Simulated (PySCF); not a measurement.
# C₃H₇FOSi: core binding energies at several levels of theory

Aim: compute the core binding energies of C₃H₇FOSi (`O=C([SiH3])CCF`) at several levels, and see how far they spread and what each costs.

Computed with PySCF 2.14.0, with density-fitted response routines of our own, on a single molecule in the gas phase. Atoms are numbered from 0 throughout.

## (1) The molecule as given

13 atoms, charge 0, multiplicity 1; geometry from: GFN2-xTB. The atoms were then displaced at random by about 0.01 Å, so the start is not that level's minimum.

Bonds of the start (Å): O0–C1 1.23, C1–Si2 1.92, C1–C3 1.49, C3–C4 1.54, C4–F5 1.38, Si2–H6 1.45, Si2–H7 1.49, Si2–H8 1.43, C3–H9 1.12, C3–H10 1.07, C4–H11 1.08, C4–H12 1.11.

## (2) Optimising the geometry at PBE0-D3(BJ)/def2-SVP

The job: settings as JSON, then the geometry in Å.

```
{"job": {"xc": "PBE0", "basis": "def2-SVP", "d3": "d3bj", "grid": 1, "shake": 0.01, "kind": "geom"}, "charge": 0, "multiplicity": 1}
O      0.746310    -1.309090     1.703860
C      0.528680    -0.684050     0.667750
Si     1.754180     0.665670     0.060110
C     -0.670230    -0.948820    -0.173240
C     -1.585040     0.282660    -0.257480
F     -0.943650     1.296520    -0.937300
H      1.339490     1.936400     0.634230
H      3.091530     0.280910     0.595070
H      1.761340     0.682130    -1.371770
H     -1.283780    -1.771020     0.276610
H     -0.391850    -1.228500    -1.167950
H     -2.506980     0.086290    -0.779910
H     -1.834180     0.694010     0.739710
```

Launch:

```bash
OMP_NUM_THREADS=1 python probes_run.py task.json out
```

One launch serves the whole session: the jobs run in the order shown.

What it wrote:

```text
step   0  E = -582.31066098  max force = 0.040031
step   1  E = -582.31598296  max force = 0.008014
step   2  E = -582.31635199  max force = 0.002121
step   3  E = -582.31642657  max force = 0.002016
step   4  E = -582.31646795  max force = 0.000804
step   5  E = -582.31649439  max force = 0.000815
step   6  E = -582.31651366  max force = 0.001051
step   7  E = -582.31652076  max force = 0.000512
step   8  E = -582.31652144  max force = 0.000187
optimisation converged
```

Wall time 75 s (1 thread of Arm Neoverse V1, shared host); peak memory 0.49 GiB.

Relaxation path:

| step | energy from step 0 (eV) | largest force component (eV/Å) |
| --- | --- | --- |
| 0 | 0.0000 | 2.0585 |
| 1 | -0.1448 | 0.4121 |
| 2 | -0.1549 | 0.1091 |
| 3 | -0.1569 | 0.1037 |
| 4 | -0.1580 | 0.0413 |
| 5 | -0.1587 | 0.0419 |
| 6 | -0.1593 | 0.0540 |
| 7 | -0.1595 | 0.0263 |
| 8 | -0.1595 | 0.0096 |

Distances of close pairs at the start and the end, largest changes first:

| bond | before (Å) | after (Å) | change (Å) |
| --- | --- | --- | --- |
| Si2–H8 | 1.432 | 1.492 | +0.060 |
| Si2–H6 | 1.455 | 1.491 | +0.037 |
| C3–H10 | 1.070 | 1.103 | +0.033 |
| C1–C3 | 1.488 | 1.517 | +0.029 |
| C4–H11 | 1.078 | 1.102 | +0.024 |
| C1–Si2 | 1.922 | 1.946 | +0.024 |
| C3–C4 | 1.536 | 1.515 | -0.021 |
| O0–C1 | 1.229 | 1.210 | -0.020 |

The final coordinates are the input of the step that follows.

| at the end point | value |
| --- | --- |
| point group (found at 0.08 Å tolerance) | C1 |
| rotational constants (GHz, main isotopes) | 3.515, 2.282, 1.524 |
| dipole moment (D) | 2.32 |

## (3) X-ray photoelectron lines: SCAN, X2C

The job: settings as JSON, then the geometry in Å.

```
{"job": {"kind": "xps"}, "charge": 0, "multiplicity": 1}
O      0.598020    -1.115619     1.811940
C      0.472105    -0.630994     0.710476
Si     1.842101     0.600765     0.085212
C     -0.746946    -0.928140    -0.142810
C     -1.621587     0.295773    -0.326432
F     -0.905583     1.299723    -0.941986
H      1.542272     1.942646     0.663044
H      3.142756     0.106157     0.621199
H      1.901144     0.681974    -1.403361
H     -1.324111    -1.723809     0.354317
H     -0.420360    -1.286993    -1.133888
H     -2.497583     0.060255    -0.952354
H     -1.977708     0.673714     0.646828
```

With the program's defaults for keys left out, this is: delta-SCF UKS SCAN, pcX-2 on the ionised atom, pcseg-1 elsewhere, spin-free X2C.

What it wrote:

```text
ground state, core basis on atom 0 (O), 154 functions
  cycle   1  E = -583.51450700  |g| = 8.76e-01
  cycle   2  E = -582.57074425  |g| = 2.26e+00
  cycle   3  E = -583.63591730  |g| = 3.00e-01
  cycle   4  E = -583.65158815  |g| = 1.50e-01
  cycle   5  E = -583.65538026  |g| = 3.22e-02
  cycle   6  E = -583.65554386  |g| = 1.42e-02
  cycle   7  E = -583.65558823  |g| = 3.18e-03
  cycle   8  E = -583.65559319  |g| = 7.59e-04
  cycle   9  E = -583.65559099  |g| = 1.95e-04
  E(ground) = -583.69110884 Eh
hole in O 1s of atom 0
  cycle   1  E = -563.04333851  |g| = 2.22e+00
  cycle   2  E = -561.47927862  |g| = 2.54e+00
  cycle   3  E = -563.43494233  |g| = 9.71e-01
  cycle   4  E = -563.83025710  |g| = 4.07e-01
  cycle   5  E = -563.87913095  |g| = 1.30e-01
  cycle   6  E = -563.88459360  |g| = 4.83e-02
  cycle   7  E = -563.88573398  |g| = 1.09e-02
  cycle   8  E = -563.88577401  |g| = 5.99e-03
  cycle   9  E = -563.88579242  |g| = 1.33e-03
  cycle  10  E = -563.88579336  |g| = 5.66e-04
  cycle  11  E = -563.88579441  |g| = 2.35e-04
  E(ion) = -563.92227904 Eh   <S^2> = 0.7672   hole on atom = 1.000   binding energy = 537.937 eV
ground state, core basis on atom 1 (C), 154 functions
  cycle   1  E = -583.63235103  |g| = 8.23e-02
  cycle   2  E = -583.62810523  |g| = 1.58e-01
  cycle   3  E = -583.63283909  |g| = 3.26e-02
  cycle   4  E = -583.63304074  |g| = 7.01e-03
  cycle   5  E = -583.63305399  |g| = 9.37e-04
  cycle   6  E = -583.63305227  |g| = 2.03e-04
  E(ground) = -583.67041989 Eh
hole in C 1s of atom 1
  cycle   1  E = -572.29506741  |g| = 1.50e+00
  cycle   2  E = -569.47969134  |g| = 2.56e+00
  cycle   3  E = -572.41262957  |g| = 1.00e+00
  cycle   4  E = -572.69348539  |g| = 6.60e-01
  cycle   5  E = -572.81665128  |g| = 3.35e-01
  cycle   6  E = -572.85684866  |g| = 1.20e-01
  cycle   7  E = -572.86317087  |g| = 2.96e-02
  cycle   8  E = -572.86369377  |g| = 1.23e-02
  cycle   9  E = -572.86393527  |g| = 8.16e-03
  cycle  10  E = -572.86414557  |g| = 6.01e-03
  cycle  11  E = -572.86431529  |g| = 3.31e-03
  cycle  12  E = -572.86432392  |g| = 1.75e-03
  cycle  13  E = -572.86433290  |g| = 1.22e-03
  cycle  14  E = -572.86433524  |g| = 6.87e-04
  cycle  15  E = -572.86433617  |g| = 5.76e-04
  cycle  16  E = -572.86433790  |g| = 5.61e-04
  cycle  17  E = -572.86434059  |g| = 4.79e-04
  E(ion) = -572.90023675 Eh   <S^2> = 0.8508   hole on atom = 1.000   binding energy = 293.072 eV
ground state, core basis on atom 2 (Si), 165 functions
  cycle   1  E = -583.71925203  |g| = 2.87e-01
  cycle   2  E = -583.71907666  |g| = 5.07e-02
  cycle   3  E = -583.71740798  |g| = 1.01e-01
  cycle   4  E = -583.71938439  |g| = 1.93e-02
  cycle   5  E = -583.71945110  |g| = 2.97e-03
  cycle   6  E = -583.71945288  |g| = 4.01e-04
  E(ground) = -583.71571843 Eh
hole in Si 1s of atom 2
  cycle   1  E = -514.79256324  |g| = 4.35e+00
  cycle   2  E = -514.72343208  |g| = 2.23e+00
  cycle   3  E = -515.09827478  |g| = 1.24e+00
  cycle   4  E = -515.64754169  |g| = 7.14e-01
  cycle   5  E = -515.82791638  |g| = 2.25e-01
  cycle   6  E = -515.84989836  |g| = 6.57e-02
  cycle   7  E = -515.85200657  |g| = 2.57e-02
  cycle   8  E = -515.85231771  |g| = 7.83e-03
  cycle   9  E = -515.85233442  |g| = 3.12e-03
  cycle  10  E = -515.85233846  |g| = 5.33e-04
  cycle  11  E = -515.85233817  |g| = 2.65e-04
  E(ion) = -515.85637697 Eh   <S^2> = 0.7527   hole on atom = 1.000   binding energy = 1846.547 eV
hole in Si 2p of atom 2
  cycle   1  E = -579.44964354  |g| = 1.23e+00
  cycle   2  E = -579.16233889  |g| = 1.25e+00
  cycle   3  E = -579.54344544  |g| = 7.23e-01
  cycle   4  E = -579.75865862  |g| = 1.88e-01
  cycle   5  E = -579.76991143  |g| = 8.04e-02
  cycle   6  E = -579.77335831  |g| = 2.25e-02
  cycle   7  E = -579.77361646  |g| = 6.45e-03
  cycle   8  E = -579.77362826  |g| = 3.63e-03
  cycle   9  E = -579.77363319  |g| = 7.92e-04
  cycle  10  E = -579.77363345  |g| = 4.04e-04
  E(ion) = -579.78146883 Eh   <S^2> = 0.7532   hole on atom = 1.002   binding energy = 107.056 eV
  2p3/2 = 106.841 eV   2p1/2 = 107.464 eV
ground state, core basis on atom 3 (C), 154 functions
  cycle   1  E = -583.62751098  |g| = 6.02e-02
  cycle   2  E = -583.62752264  |g| = 2.34e-02
  cycle   3  E = -583.62757483  |g| = 2.09e-02
  cycle   4  E = -583.62765986  |g| = 1.05e-02
  cycle   5  E = -583.62768315  |g| = 1.71e-03
  cycle   6  E = -583.62768377  |g| = 1.71e-04
  E(ground) = -583.66593492 Eh
hole in C 1s of atom 3
  cycle   1  E = -572.35560976  |g| = 1.51e+00
  cycle   2  E = -571.25515021  |g| = 2.13e+00
  cycle   3  E = -572.71744311  |g| = 7.09e-01
  cycle   4  E = -572.77520208  |g| = 6.04e-01
  cycle   5  E = -572.91922054  |g| = 1.02e-01
  cycle   6  E = -572.92162867  |g| = 6.33e-02
  cycle   7  E = -572.92293065  |g| = 7.71e-03
  cycle   8  E = -572.92295688  |g| = 3.97e-03
  cycle   9  E = -572.92296701  |g| = 1.38e-03
  cycle  10  E = -572.92296897  |g| = 6.76e-04
  cycle  11  E = -572.92297009  |g| = 1.86e-04
  E(ion) = -572.96012573 Eh   <S^2> = 0.7695   hole on atom = 1.000   binding energy = 291.320 eV
ground state, core basis on atom 4 (C), 154 functions
  cycle   1  E = -583.63104599  |g| = 5.76e-02
  cycle   2  E = -583.63102286  |g| = 2.01e-02
  cycle   3  E = -583.63095930  |g| = 2.74e-02
  cycle   4  E = -583.63109194  |g| = 8.50e-03
  cycle   5  E = -583.63110751  |g| = 1.27e-03
  cycle   6  E = -583.63110663  |g| = 3.88e-04
  E(ground) = -583.66806538 Eh
hole in C 1s of atom 4
  cycle   1  E = -572.28840407  |g| = 1.50e+00
  cycle   2  E = -569.22613357  |g| = 2.67e+00
  cycle   3  E = -571.45094223  |g| = 1.76e+00
  cycle   4  E = -572.76452607  |g| = 4.31e-01
  cycle   5  E = -572.76662802  |g| = 4.45e-01
  cycle   6  E = -572.83013329  |g| = 1.47e-01
  cycle   7  E = -572.83841877  |g| = 3.11e-02
  cycle   8  E = -572.83878101  |g| = 1.60e-02
  cycle   9  E = -572.83893368  |g| = 2.56e-03
  cycle  10  E = -572.83893893  |g| = 1.55e-03
  cycle  11  E = -572.83894197  |g| = 7.38e-04
  cycle  12  E = -572.83894333  |g| = 2.82e-04
  E(ion) = -572.87608843 Eh   <S^2> = 0.7726   hole on atom = 1.000   binding energy = 293.665 eV
ground state, core basis on atom 5 (F), 154 functions
  cycle   1  E = -583.67132590  |g| = 1.17e-01
  cycle   2  E = -583.67100619  |g| = 5.89e-02
  cycle   3  E = -583.67091413  |g| = 6.44e-02
  cycle   4  E = -583.67148193  |g| = 1.22e-02
  cycle   5  E = -583.67151018  |g| = 2.32e-03
  cycle   6  E = -583.67151074  |g| = 2.30e-04
  E(ground) = -583.71117099 Eh
hole in F 1s of atom 5
  cycle   1  E = -557.31298092  |g| = 2.58e+00
  cycle   2  E = -555.41912222  |g| = 2.68e+00
  cycle   3  E = -556.19619829  |g| = 1.87e+00
  cycle   4  E = -558.16021983  |g| = 3.42e-01
  cycle   5  E = -558.18177288  |g| = 2.02e-01
  cycle   6  E = -558.20217173  |g| = 5.40e-02
  cycle   7  E = -558.20314999  |g| = 2.94e-02
  cycle   8  E = -558.20339466  |g| = 1.57e-02
  cycle   9  E = -558.20350142  |g| = 1.22e-03
  cycle  10  E = -558.20350252  |g| = 4.29e-04
  E(ion) = -558.24851039 Eh   <S^2> = 0.7570   hole on atom = 1.000   binding energy = 692.874 eV
```

It took 59 s on 1 thread of Arm Neoverse V1, shared host; peak memory 0.65 GiB.

The holes in one table. −ε is the ground-state orbital energy:

| hole | stands for | environment | ΔSCF (eV; 2p as the shell's mean) | −ε (eV) | ⟨S²⟩ |
| --- | --- | --- | --- | --- | --- |
| O1s on O0 | O0 | carbonyl oxygen | 537.94 | 516.9 | 0.767 |
| C1s on C1 | C1 | carbonyl carbon | 293.07 (doubtful) | 276.2 | 0.851 |
| Si1s on Si2 | Si2 | silicon bonded to C, 3 H | 1846.55 | 1793.4 | 0.753 |
| Si2p on Si2 | Si2 | silicon bonded to C, 3 H | 107.05 | 96.2 | 0.753 |
| C1s on C3 | C3 | sp3 CH2 α to a carbonyl | 291.32 | 274.4 | 0.769 |
| C1s on C4 | C4 | sp3 CH2 bonded to F | 293.66 | 276.3 | 0.773 |
| F1s on F5 | F5 | fluorine on an sp3 carbon | 692.87 | 666.9 | 0.757 |

Doubtful: the ion did not converge, its hole moved, or its ⟨S²⟩ is well above 0.75.

With the spin-orbit splitting: Si2 2p3/2 106.84, 2p1/2 107.46 eV. The table gives each 2p level as the mean over the whole 2p shell (two parts 2p3/2, one part 2p1/2), which differs a little from the single hole in the log.

## (4) X-ray photoelectron lines: B3LYP, X2C

The job, as its differences from that of step 3:

```diff
@@ -1,2 +1,2 @@
-{"job": {"kind": "xps"}, "charge": 0, "multiplicity": 1}
+{"job": {"kind": "xps", "xc": "B3LYP"}, "charge": 0, "multiplicity": 1}
 O      0.598020    -1.115619     1.811940
```

Level: delta-SCF UKS B3LYP, pcX-2 on the ionised atom, pcseg-1 elsewhere, spin-free X2C.

What it wrote:

```text
ground state, core basis on atom 0 (O), 154 functions
  cycle   1  E = -583.64445518  |g| = 9.04e-01
  cycle   2  E = -582.94897194  |g| = 2.06e+00
  cycle   3  E = -583.78808561  |g| = 2.09e-01
  cycle   4  E = -583.79487141  |g| = 1.18e-01
  cycle   5  E = -583.79717042  |g| = 2.05e-02
  cycle   6  E = -583.79724678  |g| = 7.93e-03
  cycle   7  E = -583.79726103  |g| = 1.39e-03
  cycle   8  E = -583.79726111  |g| = 3.18e-04
  E(ground) = -583.79714094 Eh
hole in O 1s of atom 0
  cycle   1  E = -563.19731208  |g| = 2.23e+00
  cycle   2  E = -562.47939149  |g| = 2.32e+00
  cycle   3  E = -563.92408245  |g| = 4.69e-01
  cycle   4  E = -563.96934449  |g| = 3.51e-01
  cycle   5  E = -564.03220589  |g| = 5.73e-02
  cycle   6  E = -564.03341364  |g| = 1.28e-02
  cycle   7  E = -564.03348988  |g| = 4.37e-03
  cycle   8  E = -564.03350022  |g| = 1.17e-03
  cycle   9  E = -564.03350152  |g| = 5.29e-04
  cycle  10  E = -564.03350154  |g| = 2.49e-04
  E(ion) = -564.03329967 Eh   <S^2> = 0.7592   hole on atom = 1.000   binding energy = 537.802 eV
ground state, core basis on atom 1 (C), 154 functions
  cycle   1  E = -583.77412937  |g| = 6.80e-02
  cycle   2  E = -583.77181866  |g| = 1.23e-01
  cycle   3  E = -583.77463778  |g| = 1.66e-02
  cycle   4  E = -583.77468585  |g| = 4.83e-03
  cycle   5  E = -583.77469419  |g| = 2.24e-04
  E(ground) = -583.77454852 Eh
hole in C 1s of atom 1
  cycle   1  E = -572.44165645  |g| = 1.51e+00
  cycle   2  E = -570.08964851  |g| = 2.43e+00
  cycle   3  E = -572.67967960  |g| = 8.35e-01
  cycle   4  E = -572.87794186  |g| = 5.72e-01
  cycle   5  E = -572.98313798  |g| = 2.12e-01
  cycle   6  E = -572.99835482  |g| = 7.49e-02
  cycle   7  E = -573.00052448  |g| = 1.60e-02
  cycle   8  E = -573.00066058  |g| = 5.87e-03
  cycle   9  E = -573.00071580  |g| = 3.09e-03
  cycle  10  E = -573.00076004  |g| = 1.47e-03
  cycle  11  E = -573.00077196  |g| = 7.33e-04
  cycle  12  E = -573.00077294  |g| = 2.25e-04
  E(ion) = -573.00058153 Eh   <S^2> = 0.7828   hole on atom = 1.000   binding energy = 293.175 eV
ground state, core basis on atom 2 (Si), 165 functions
  cycle   1  E = -583.83472133  |g| = 1.64e-01
  cycle   2  E = -583.83472658  |g| = 4.25e-02
  cycle   3  E = -583.83455649  |g| = 4.58e-02
  cycle   4  E = -583.83490219  |g| = 1.83e-02
  cycle   5  E = -583.83496235  |g| = 2.16e-03
  cycle   6  E = -583.83496482  |g| = 2.30e-04
  E(ground) = -583.83510261 Eh
hole in Si 1s of atom 2
  cycle   1  E = -514.94470772  |g| = 4.39e+00
  cycle   2  E = -515.18608866  |g| = 2.07e+00
  cycle   3  E = -515.62979814  |g| = 9.32e-01
  cycle   4  E = -515.85706161  |g| = 6.52e-01
  cycle   5  E = -516.01399898  |g| = 1.42e-01
  cycle   6  E = -516.02295749  |g| = 3.88e-02
  cycle   7  E = -516.02369525  |g| = 1.18e-02
  cycle   8  E = -516.02376032  |g| = 3.06e-03
  cycle   9  E = -516.02376334  |g| = 7.74e-04
  cycle  10  E = -516.02376399  |g| = 1.91e-04
  E(ion) = -516.02389289 Eh   <S^2> = 0.7520   hole on atom = 1.000   binding energy = 1845.237 eV
hole in Si 2p of atom 2
  cycle   1  E = -579.57235797  |g| = 1.22e+00
  cycle   2  E = -579.51378961  |g| = 1.07e+00
  cycle   3  E = -579.80220074  |g| = 4.88e-01
  cycle   4  E = -579.89205436  |g| = 1.47e-01
  cycle   5  E = -579.89940786  |g| = 4.64e-02
  cycle   6  E = -579.90050997  |g| = 1.21e-02
  cycle   7  E = -579.90058500  |g| = 2.32e-03
  cycle   8  E = -579.90058749  |g| = 1.14e-03
  cycle   9  E = -579.90058759  |g| = 2.71e-04
  E(ion) = -579.90071095 Eh   <S^2> = 0.7532   hole on atom = 1.002   binding energy = 107.060 eV
  2p3/2 = 106.844 eV   2p1/2 = 107.463 eV
ground state, core basis on atom 3 (C), 154 functions
  cycle   1  E = -583.77003752  |g| = 4.41e-02
  cycle   2  E = -583.77003681  |g| = 2.06e-02
  cycle   3  E = -583.77004812  |g| = 2.11e-02
  cycle   4  E = -583.77013407  |g| = 7.15e-03
  cycle   5  E = -583.77014561  |g| = 9.07e-04
  cycle   6  E = -583.77014541  |g| = 1.47e-04
  E(ground) = -583.77014974 Eh
hole in C 1s of atom 3
  cycle   1  E = -572.50272115  |g| = 1.52e+00
  cycle   2  E = -571.69653391  |g| = 1.97e+00
  cycle   3  E = -572.93875581  |g| = 5.61e-01
  cycle   4  E = -572.97404762  |g| = 4.79e-01
  cycle   5  E = -573.06020395  |g| = 5.73e-02
  cycle   6  E = -573.06112636  |g| = 3.16e-02
  cycle   7  E = -573.06144807  |g| = 4.23e-03
  cycle   8  E = -573.06145733  |g| = 1.60e-03
  cycle   9  E = -573.06145834  |g| = 5.54e-04
  cycle  10  E = -573.06145938  |g| = 2.04e-04
  E(ion) = -573.06143467 Eh   <S^2> = 0.7602   hole on atom = 1.000   binding energy = 291.399 eV
ground state, core basis on atom 4 (C), 154 functions
  cycle   1  E = -583.77294202  |g| = 4.64e-02
  cycle   2  E = -583.77285875  |g| = 3.18e-02
  cycle   3  E = -583.77298203  |g| = 1.98e-02
  cycle   4  E = -583.77304297  |g| = 7.78e-03
  cycle   5  E = -583.77305585  |g| = 1.11e-03
  cycle   6  E = -583.77305462  |g| = 1.63e-04
  E(ground) = -583.77279337 Eh
hole in C 1s of atom 4
  cycle   1  E = -572.43372193  |g| = 1.51e+00
  cycle   2  E = -569.60614674  |g| = 2.61e+00
  cycle   3  E = -572.51417457  |g| = 1.05e+00
  cycle   4  E = -572.91621082  |g| = 3.94e-01
  cycle   5  E = -572.96350010  |g| = 1.86e-01
  cycle   6  E = -572.97469241  |g| = 9.36e-02
  cycle   7  E = -572.97812558  |g| = 1.90e-02
  cycle   8  E = -572.97825727  |g| = 5.33e-03
  cycle   9  E = -572.97827198  |g| = 1.00e-03
  cycle  10  E = -572.97827354  |g| = 4.75e-04
  E(ion) = -572.97804981 Eh   <S^2> = 0.7612   hole on atom = 1.000   binding energy = 293.740 eV
ground state, core basis on atom 5 (F), 154 functions
  cycle   1  E = -583.81950250  |g| = 8.38e-02
  cycle   2  E = -583.81925638  |g| = 5.42e-02
  cycle   3  E = -583.81945908  |g| = 3.88e-02
  cycle   4  E = -583.81966864  |g| = 2.41e-03
  cycle   5  E = -583.81966858  |g| = 1.09e-03
  cycle   6  E = -583.81966866  |g| = 9.50e-05
  E(ground) = -583.81962529 Eh
hole in F 1s of atom 5
  cycle   1  E = -557.47121452  |g| = 2.60e+00
  cycle   2  E = -555.73907860  |g| = 2.66e+00
  cycle   3  E = -557.19797467  |g| = 1.53e+00
  cycle   4  E = -558.32618414  |g| = 3.55e-01
  cycle   5  E = -558.33606642  |g| = 2.83e-01
  cycle   6  E = -558.36618995  |g| = 8.00e-02
  cycle   7  E = -558.36889407  |g| = 1.50e-02
  cycle   8  E = -558.36898677  |g| = 5.62e-03
  cycle   9  E = -558.36900032  |g| = 6.65e-04
  cycle  10  E = -558.36900029  |g| = 2.22e-04
  E(ion) = -558.36892852 Eh   <S^2> = 0.7548   hole on atom = 1.000   binding energy = 692.549 eV
```

Run time: 65 s. Hardware: 1 thread of Arm Neoverse V1, shared host; peak memory 0.78 GiB.

Binding energies by hole, beside the orbital energy of the ground state; the difference holds orbital relaxation and, for a density functional, its self-interaction error:

| hole | stands for | environment | ΔSCF (eV; 2p as the shell's mean) | −ε (eV) | ⟨S²⟩ |
| --- | --- | --- | --- | --- | --- |
| O1s on O0 | O0 | carbonyl oxygen | 537.80 | 521.1 | 0.759 |
| C1s on C1 | C1 | carbonyl carbon | 293.17 | 279.5 | 0.783 |
| Si1s on Si2 | Si2 | silicon bonded to C, 3 H | 1845.24 | 1803.0 | 0.752 |
| Si2p on Si2 | Si2 | silicon bonded to C, 3 H | 107.05 | 98.9 | 0.753 |
| C1s on C3 | C3 | sp3 CH2 α to a carbonyl | 291.40 | 277.7 | 0.760 |
| C1s on C4 | C4 | sp3 CH2 bonded to F | 293.74 | 279.7 | 0.761 |
| F1s on F5 | F5 | fluorine on an sp3 carbon | 692.55 | 672.3 | 0.755 |

With the spin-orbit splitting: Si2 2p3/2 106.84, 2p1/2 107.46 eV. The table gives each 2p level as the mean over the whole 2p shell (two parts 2p3/2, one part 2p1/2), which differs a little from the single hole in the log.

(Continued in part 2 of 4.)
